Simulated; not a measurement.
# AcAuSi (BaPtSb type): from the first guess to the electronic structure, part 3 of 3

What volume does AcAuSi (BaPtSb type) take, and is it a metal or an insulator at this level? The pressure is brought towards zero step by step, and the electronic structure follows. The start comes from a prototype table, not from a measured structure.

DFT PBEsol, scalar-relativistic, plane waves, PAW.

## 9. Volume 24.423 Å³/atom, shape and atoms relaxed

input.yaml reads:

```yaml
crystal:
  lattice:
    - [4.366309882, 0.0, 0.0]
    - [-2.183154941, 3.7813352786, 0.0]
    - [0.0, 0.0, 4.4377472136]
  atoms:
    - { symbol: Ac, position: [0.0, 0.0, 0.0] }
    - { symbol: Au, position: [0.6666666667, 0.3333333333, 0.5] }
    - { symbol: Si, position: [0.3333333333, 0.6666666667, 0.5] }
basis:
  ecutwfc: 600
  ecutrho_ratio: 5
kpoints:
  mp_grid: { grid: [8, 8, 8] }
hamiltonian:
  xc: pbesol
scf:
  occupations: { method: gaussian, width: 0.05 }
output:
  forces: true
  stress: true
  eigenvalues: true
relax:
  f_tol: 0.01
  max_steps: 40
  cell: { stress_tol: 0.1, fix: [volume] }
```

On the command line:

```sh
$ dft run input.yaml --threads 4 --pin off --max-ram 4096MiB --backend cpu --events-out ev --progress --plain --runs-dir out
```

Log, shortened:

```text
Warning: RAYON_NUM_THREADS=4 ignored (pool sized by the plan → 4); use --threads N
[...]
Pseudopotentials: kind: paw
Pseudopotential: Ac, paw, valence charge 21, recommended cutoff 590 eV (normal), Ac.paw
Pseudopotential: Au, paw, valence charge 19, recommended cutoff 420 eV (normal), Au.paw
Pseudopotential: Si, paw, valence charge 4, recommended cutoff 420 eV (normal), Si.paw
Functional definition: PBEsol
[...]
Crystal: 3 atoms, lattice volume = 73.269 Å³
[...]
  F+E_penalty+E_count = -29489.43250437 eV   max|allowed force component| = 3.978e-16 eV/Å   (the final SCF, on the basis selected at the relaxed cell)
  cell:  # Å, volume = 73.2693 Å³
    - [4.366309881995939, 0.0, 0.0]
    - [-2.1831549409979694, 3.7813352786035175, 0.0]
    - [0.0, 0.0, 4.4377472136]
  atoms:
    - { symbol: Ac, position: [0.0, 0.0, 0.0] }
    - { symbol: Au, position: [0.6666666666666666, 0.33333333333333326, 0.5] }
    - { symbol: Si, position: [0.33333333333333326, 0.6666666666666665, 0.5] }
```

Wall time 22 s (4 threads of Arm Neoverse N1, shared host); peak memory 0.63 GiB.

How the relaxation went:

```
step  energy from step 1 (meV/atom)  largest force component (eV/Å)  pressure (GPa)  volume (Å³/atom)
   1                            0.0                           0.000           -0.05            24.423
   2                            0.0                           0.000           -0.05            24.423
```

Step 1 is the start. Step 2 repeats the geometry before it on a plane-wave basis chosen anew for the final cell, which leaves the energy as it was. The run keeps the 12 symmetry operations that it found, so it can't reach a distortion that breaks them.

This gives: volume 24.423 Å³/atom, pressure -0.05 GPa, a metal on this mesh.

## 10. The volume search in one table

```
step   level   mesh       relaxed  volume (Å³/atom)  pressure (GPa)
   2  PBEsol  6×6×4       nothing            30.106          -11.63
   3  PBEsol  6×6×4  shape, atoms            30.106          -11.63
   4  PBEsol  6×6×4  shape, atoms            28.600           -9.71
   5  PBEsol  6×6×4  shape, atoms            27.170           -7.12
   6  PBEsol  6×6×4  shape, atoms            25.812           -4.37
   7  PBEsol  6×6×4  shape, atoms            24.521           -0.40
   8  PBEsol  8×8×8  shape, atoms            24.521           -0.42
   9  PBEsol  8×8×8  shape, atoms            24.423           -0.05
```

The cell before and after:

| cell as typed | before | after | change |
| --- | --- | --- | --- |
| a (Å) | 4.592 | 4.366 | -4.9 % |
| b (Å) | 4.592 | 4.366 | -4.9 % |
| c (Å) | 4.946 | 4.438 | -10.3 % |
| volume (Å³/atom) | 30.106 | 24.423 | -18.9 % |
| shortest distance (Å) | 2.651 | 2.521 | -4.9 % |
| space group | P-6m2 | P-6m2 | same |

## 11. A single point with the electronic structure

Changes to input.yaml since step 9:

```diff
@@ -14,2 +14,8 @@
   mp_grid: { grid: [8, 8, 8] }
+  band_path:
+    path:
+      - [[0.0, 0.0, 0.0], [0.5, 0.0, 0.0], [0.33333333, 0.33333333, 0.0], [0.0, 0.0, 0.0], [0.0, 0.0, 0.5], [0.5, 0.0, 0.5], [0.33333333, 0.33333333, 0.5], [0.0, 0.0, 0.5]]
+      - [[0.5, 0.0, 0.5], [0.5, 0.0, 0.0]]
+      - [[0.33333333, 0.33333333, 0.5], [0.33333333, 0.33333333, 0.0]]
+    npoints: 14
 hamiltonian:
@@ -18,2 +24,3 @@
   occupations: { method: gaussian, width: 0.05 }
+  n_extra_bands: 16
 output:
@@ -22,5 +29,9 @@
   eigenvalues: true
-relax:
-  f_tol: 0.01
-  max_steps: 40
-  cell: { stress_tol: 0.1, fix: [volume] }
+  populations: true
+  hubbard: { sites: [{ species: Ac, l: f }] }
+  dos: { projected: true, de: 0.02, nscf_kmesh: { grid: [12, 12, 12] } }
+  bader: false
+  write_density: true
+  write_potential: true
+  elf: true
+  volumetric_format: npy
```

On the command line:

```sh
$ dft run input.yaml --threads 4 --pin off --max-ram 4096MiB --backend cpu --events-out ev --progress --plain --runs-dir out
```

Log:

```text
Warning: RAYON_NUM_THREADS=4 ignored (pool sized by the plan → 4); use --threads N
Ac: projections on atomic orbitals take those of the free atom [Xe 4f14] 5d10 5f0 6s2 6p6 6d1 7s2, of charge +0.00 (hamiltonian.pseudopotentials.projection_atoms); the dataset's partial waves leave at most 8.6e-6 of an orbital's norm unspanned inside its sphere
scf.n_extra_bands = 16 over 22 filled bands (N_el = 44.0): the run solves 38 bands
[... 8 set-up lines as earlier in the session ...]
Crystal: 3 atoms, lattice volume = 73.269 Å³
Basis set: ecut = 600 eV, 2447 PW (Γ), exchange–correlation on 80×80×80 points (8 copies of the dense FFT grid, shifted against one another)
Bands: 38, of which v1, the nominal top of the filled ones, is band 22 counted from 1 (21 counted from 0)
[... 1 set-up line as earlier in the session ...]
Space group: P-6m2 (ITA 187), of the structure as read, at distance tolerance 4.2e-5 Å
k-points: 50 of 512 (time reversal used)
[... 13 set-up lines as earlier in the session ...]
SCF iter   1: F=—  HF=-29507.918953 eV  |F-HF|=—  |Δ(HF+E_count)|=         —  Δρ=3.37e-1  dr2=1.81e2  ethr=3.10e-3  ⟨swp⟩=10.2  Hψ=11351  notcnv=0  defer=108
preconditioner: auto → Kerker (q_TF=auto, 2.506 Å⁻¹)  [metal: Δε(μ)=0.007 eV  Ē_g=10.090 eV  σ=0.050 eV  W_gap=0.08  n_scr=20 (ndim 8)  ℏωp=21.3 eV  f_vac=0.000  D(μ)=5.25/eV (n_scr^D=58)]
SCF iter   2: F=—  HF=-29496.005586 eV  |F-HF|=—  |Δ(HF+E_count)|=    1.19e1  Δρ=1.69e-1  dr2=4.38e1  ethr=3.10e-3  ⟨swp⟩=3.0  Hψ=3791  notcnv=0  defer=442
SCF iter   3: F=—  HF=-29490.999015 eV  |F-HF|=—  |Δ(HF+E_count)|=    5.01e0  Δρ=6.03e-2  dr2=6.94e0  ethr=3.10e-3  ⟨swp⟩=3.4  Hψ=3894  notcnv=0  defer=457
SCF iter   4: F=—  HF=-29489.923560 eV  |F-HF|=—  |Δ(HF+E_count)|=    1.08e0  Δρ=2.90e-2  dr2=1.83e0  ethr=3.10e-3  ⟨swp⟩=2.3  Hψ=2741  notcnv=0  defer=500
SCF iter   5: F=—  HF=-29489.467031 eV  |F-HF|=—  |Δ(HF+E_count)|=   4.57e-1  Δρ=7.63e-3  dr2=1.31e-1  ethr=3.10e-3  ⟨swp⟩=3.2  Hψ=2404  notcnv=0  defer=498
SCF iter   6: F=—  HF=-29489.437372 eV  |F-HF|=—  |Δ(HF+E_count)|=   2.97e-2  Δρ=3.05e-3  dr2=1.91e-2  ethr=2.97e-4  ⟨swp⟩=2.6  Hψ=2636  notcnv=0  defer=497
SCF iter   7: F=—  HF=-29489.433300 eV  |F-HF|=—  |Δ(HF+E_count)|=   4.07e-3  Δρ=1.21e-3  dr2=3.07e-3  ethr=4.35e-5  ⟨swp⟩=2.0  Hψ=1900  notcnv=0  defer=497
SCF iter   8: F=—  HF=-29489.432535 eV  |F-HF|=—  |Δ(HF+E_count)|=   7.66e-4  Δρ=2.40e-4  dr2=1.12e-4  ethr=6.98e-6  ⟨swp⟩=2.0  Hψ=1815  notcnv=0  defer=497
SCF iter   9: F=—  HF=-29489.432515 eV  |F-HF|=—  |Δ(HF+E_count)|=   1.94e-5  Δρ=1.35e-4  dr2=3.53e-5  ethr=2.55e-7  ⟨swp⟩=1.9  Hψ=1610  notcnv=0  defer=497
SCF iter  10: F=—  HF=-29489.432504 eV  |F-HF|=—  |Δ(HF+E_count)|=   1.09e-5  Δρ=1.21e-5  dr2=2.34e-7  ethr=8.01e-8  ⟨swp⟩=2.3  Hψ=2108  notcnv=0  defer=497
SCF iter  11: F=-29489.432504 eV  HF=-29489.432504 eV  |F-HF|=6.79e-9  |Δ(HF+E_count)|=   1.62e-8  Δρ=2.84e-6  dr2=1.02e-8  ethr=2.27e-10  ⟨swp⟩=19.0  Hψ=17438  notcnv=0
SCF 1 converged in 11 iterations: F = -29489.432504 eV  dr2 = 1.02e-8
NSCF: frozen V_eff on 129 k-points
NSCF: frozen V_eff on 133 k-points
SCF converged after 11 iterations
Free energy (F): -29489.432504 eV
Harris-Foulkes:  -29489.432504 eV  (|F-HF|=6.79e-9)
Internal energy: -29489.429160 eV  (E = F + TS)
E sigma→0 (E₀):  -29489.430832 eV
Entropy (-TS):   -0.003344 eV (-1.115 meV/atom)
Fermi energy:    14.366344 eV
--- Per-component energies (eV) ---
  E_band       = -907.365578
  E_kinetic    = 1042.594395
  E_local      = -5724.037143  (includes V_loc(G=0)·N_el)
  E_nonlocal   = 733.161128
  E_hartree    = 2194.945113
  E_xc         = -897.161484
  E_vxc        = -548.073693  (∫ρ·V_xc dr)
  E_paw        = -21541.645999  (= ΣΔE_a)
  E_vpaw       = -800.897060  (= ΣTr[D̂ρ^β])
  E_aug_tail   = 0.000715  (compensation charges beyond the density's cutoff)
  E_ewald      = -5297.864736
  E_core_change = 0.578849  (= ΣΔE_core)
  E_smearing   = -0.003344  (= −TS)
  E_closure    = 0.000000  (closes the sum)
  Σ components = -29489.432504   (vs F -29489.432504, Δ=0.00e0)
--- Forces (eV/Å), atoms counted from 1 ---
  atom   1  Ac    -0.00000000    -0.00000000     0.00000000
  atom   2  Au    -0.00000000    -0.00000000     0.00000000
  atom   3  Si     0.00000000     0.00000000     0.00000000
  max |Σ_I F_I| component: 2.59e-16 eV/Å
--- Stress (GPa, compression-positive) ---
       -0.025952       0.000000       0.000000
        0.000000      -0.025952       0.000000
        0.000000       0.000000      -0.110822
  P = ⅓ Tr σ = -0.0542 GPa (-0.542 kbar)
--- Band table (eV; the first three rows and the last of 50) ---
  k-point 0: bands = ["-92.1091", "-59.7267", "-59.7267", "-59.7142", "-59.7091", "-59.7091", "-43.4887", "-43.4887", "-43.4239", "-20.6196", "-0.3596", "-0.2193", "-0.2193", "4.7357", "8.5519", "8.5519", "8.9736", "9.4155", "9.4155", "14.1211", "14.1973", "14.2822", "14.2822", "15.7758", "17.9827", "17.9827", "18.4169", "18.4169", "18.8835", "19.7821", "19.7821", "19.9285", "19.9285", "20.5280", "20.5325", "21.4500", "22.3573", "22.3573"]
  k-point 1: bands = ["-92.1091", "-59.7267", "-59.7267", "-59.7142", "-59.7091", "-59.7091", "-43.4887", "-43.4887", "-43.4240", "-20.6181", "-0.4559", "-0.2136", "-0.2136", "4.9320", "8.5198", "8.5198", "9.0425", "9.4161", "9.4161", "13.2974", "14.3830", "14.3830", "14.5946", "16.0220", "17.4562", "17.4562", "18.7110", "18.7110", "19.2992", "19.4326", "19.4326", "20.2880", "20.3750", "20.3750", "20.5301", "21.1126", "22.5657", "22.5657"]
  k-point 2: bands = ["-92.1091", "-59.7267", "-59.7267", "-59.7142", "-59.7091", "-59.7091", "-43.4887", "-43.4887", "-43.4240", "-20.6145", "-0.6689", "-0.1999", "-0.1999", "5.4136", "8.4519", "8.4519", "9.2415", "9.4041", "9.4041", "12.1188", "14.6850", "14.6850", "15.1788", "16.3678", "16.9374", "16.9374", "18.0317", "18.0317", "19.0208", "19.8374", "19.8374", "20.3845", "20.5354", "20.7506", "20.7506", "21.1368", "23.2595", "23.2595"]
  k-point 49: bands = ["-92.1091", "-59.7266", "-59.7266", "-59.7141", "-59.7091", "-59.7091", "-43.4892", "-43.4890", "-43.4241", "-20.5879", "-0.6275", "-0.6240", "-0.4793", "6.2912", "8.5234", "9.1878", "9.2103", "9.4538", "9.8644", "10.3211", "12.9037", "13.3052", "14.4756", "17.8021", "18.0572", "18.9808", "19.3782", "19.4194", "19.5863", "19.8501", "20.2972", "20.3124", "20.5934", "20.8417", "21.3218", "21.9521", "22.5538", "23.8505"]
--- Löwdin populations: 3 sites ---
  site symbol       q [e]
     0     Ac     21.2109
     1     Au     18.2601
     2     Si      4.3504
  spilling = 0.004060 (of n_electrons = 44.000000)
--- Occupation matrices: 1 shell (Löwdin-built; ε = 2.00e-2, provisional) ---
  Ac0 f_5F: site group D3h (-6m2)
  Ac0 f_5F -      Tr n = 0.2501  λ = 0.025 0.027 0.034 0.037 0.037 0.044 0.044  [7× z3 0.14 E''(0.29)]
  Tr n, λ and their labels are of the run-group-symmetrised matrices; stabiliser: 24 of 24 elements of G0×{1,Θ} (closed), max defect 2.9e-16 at τ = 4.2e-3
```

It took 52 s on 4 threads of Arm Neoverse N1, shared host; peak memory 0.83 GiB.

This gives: volume 24.423 Å³/atom, pressure -0.05 GPa, a metal on this mesh.

From the band file, the three levels under and over the Fermi level at the path's corners (eV, zero at the Fermi level):

```
point             filled           empty
    Γ  -0.17 -0.08 -0.08  1.41 3.62 3.62
    M  -4.50 -0.67 -0.64  0.16 2.51 3.72
    K  -4.54 -3.62 -3.50  0.18 0.55 2.04
    A  -5.00 -4.39 -4.06  1.12 1.12 2.17
    L  -3.75 -1.97 -1.40  0.20 3.05 4.51
    H  -4.06 -1.43 -1.03  0.16 3.52 3.58
```

Bands that cross the Fermi level on the path (counted from 0), with the number of crossings: 20: 3, 21: 6, 22: 7.

States per cell in windows of 1 eV (zero at the Fermi level), total and by projection:

```
from  to  total  Au 5d  Ac 5f  Ac 6d  Si 3p
  -7  -6   0.01   0.00   0.00   0.00   0.00
  -6  -5   5.99   4.63   0.06   0.25   0.65
  -5  -4   4.22   3.51   0.06   0.22   0.08
  -4  -3   1.12   0.45   0.04   0.17   0.16
  -3  -2   0.71   0.12   0.04   0.14   0.21
  -2  -1   1.77   0.18   0.09   0.44   0.77
  -1   0   2.09   0.17   0.11   0.67   0.95
   0   1   1.82   0.09   0.13   1.13   0.23
   1   2   0.45   0.02   0.07   0.26   0.05
   2   3   2.17   0.12   0.47   0.90   0.27
   3   4   2.83   0.09   0.88   1.08   0.26
   4   5   4.16   0.06   1.99   1.24   0.18
   5   6   7.57   0.06   5.35   1.27   0.23
```

Below -7 eV the file holds 2.0 more states, down to its end at -10 eV.

The projection uses the shells of the potentials' files: it has no valence p orbitals on Ac, Au, so such weight is missing from the shares.

Density in a lattice plane of the grid's cell (edges 4.37 and 4.37 Å, at 0.500 of the third edge), which holds Au and Si.

Ten even steps from '0' (0.05 e/Å³) to '9' (13.68 e/Å³):
```
000000000000000000000000
000000000000000000000000
000000000000000000000000
000000000000000000000000
000000000000000000000000
000000000000000000000000
000000000000000000000000
000000000000000000000000
000000000000000001111000
000000000000000123332100
000000000000002355543100
000000000000024688753100
000000000000146899752100
000000000001257998531000
000000000001357775310000
000000000001245442100000
000000000001122211000000
000000000000011000000000
000000000000000000000000
000000000000000000000000
```
Columns run along the first of these edges and rows up along the second, over one cell in 24 and 20 even steps from the bottom left corner. Atoms in the plane (fractional): Au at (0.67, 0.33), Si at (0.33, 0.67).

ELF in the same plane.

Ten even steps from '0' (0.05) to '9' (0.75):
```
000134567788887765421000
011345788999998765321000
123467888888888765322111
345677765555678765433333
456787543333578765444444
567885434434688765444444
578975345446898654444444
579975333468986444444434
579975334799854345555433
579986568997534566666543
579987789875345677776543
578888887643457889876544
567777766434578999876434
555555554445678998765434
443344444445678887654444
322223444445677776544444
111123444445566654444432
000123444334444444444321
000123444433333344443210
000123455555555555432100
```
Columns run along the first of these edges and rows up along the second, over one cell in 24 and 20 even steps from the bottom left corner. Atoms in the plane (fractional): Au at (0.67, 0.33), Si at (0.33, 0.67).

Both are smooth fields of the valence electrons: close to the nuclei they are not physical.

Outside the cores ELF peaks at 0.82 beside Si, off the lines to its neighbours, 1.1 Å from Si; 0.74 on the Si–Au line, 0.9 Å from Si.

## 12. Summary of results

This closing draws on all 3 parts. Changes of volume or cell count from the first structure of part 1.

| quantity | value |
| --- | --- |
| space group | P-6m2 (No. 187) |
| conventional cell | a = 4.366 Å, b = 4.366 Å, c = 4.438 Å, α = 90.00°, β = 90.00°, γ = 120.00° |
| volume | 24.423 Å³/atom |
| pressure | -0.05 GPa |
| gap | none (metal) |
| states at the Fermi level | about 2 per eV per cell |
| highest ELF outside the cores | 0.82, about 1.1 Å from Si |

In words: Over the 8 runs shown the cell moved from 30.11 to 24.42 Å³/atom, a change of -18.9 %, where the pressure is zero within 0.05 GPa. It comes out metallic; the largest share of the states at the Fermi level is Ac 6d (55 % of the projected weight, then Si 3p with 24 %). Spin–orbit coupling is left out, though the cell holds Ac; in elements this heavy it can shift levels and gaps by tenths of an eV.
